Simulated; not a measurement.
# C₂H₄BrFSi, SMILES FC1C[SiH]1Br: vertical energies of changing the electron count

With the program's Python interface.

The cells in order, each with its output:

```python
import dft as az
```

```python
def single_point(molecule, charge=0, unpaired=0):
    calc = (
        molecule.calculation()
        .basis(gaussian="def2-SVPD")
        .functional("pbe")
        .scf(lower_state_search="standard")
    )
    if charge:
        calc = calc.charge(charge)
    if unpaired:
        calc = calc.spin("collinear", total=unpaired)
    report = calc.run().report
    if report["published_state_doubts"]:
        print("  doubts:", report["published_state_doubts"])
    return report["free_energy_ev"]
```

```python
GEOMETRY = """
F    -0.71730   -1.30160    1.58230
C    -0.19070   -0.15580    0.96330
C     0.77320   -0.42860   -0.11180
Si   -0.76300    0.42470   -0.62910
Br   -0.31950    2.46650   -1.20610
H     0.04340    0.59850    1.72040
H     0.91650   -1.43530   -0.47270
H     1.70750    0.22710   -0.20210
H    -1.36150   -0.44170   -1.66120
"""

system = az.Crystal.molecule()
for line in GEOMETRY.strip().splitlines():
    symbol, *xyz = line.split()
    system = system.atom(symbol, [float(v) for v in xyz])
```

```python
# total-energy differences at one geometry
parent = single_point(system, 0, 0)
cation = single_point(system, 1, 1)
print(f"E(N)   = {parent:.5f} eV")
print(f"E(N-1) = {cation:.5f} eV  (1 unpaired)")
print(f"vertical ionisation energy {cation - parent:.3f} eV")
```

    E(N)   = -82745.21285 eV
    E(N-1) = -82736.37191 eV  (1 unpaired)
    vertical ionisation energy 8.841 eV

At this unrelaxed geometry removing an electron costs 8.84 eV.

Reading the output:
- These settings explore the input space; basis and method may be short of convergence.
- The geometry is a force-field or estimated start, not a minimum of this method, and the basis set is short of its limit. All parts are taken at fixed geometry, without zero-point energy. At an unrelaxed start these energies can be a whole eV from those at the minimum, and a small affinity can change sign.
- Finished in 22 s on 1 thread of Arm Neoverse V2, with other jobs on the host, peak memory 0.37 GiB.
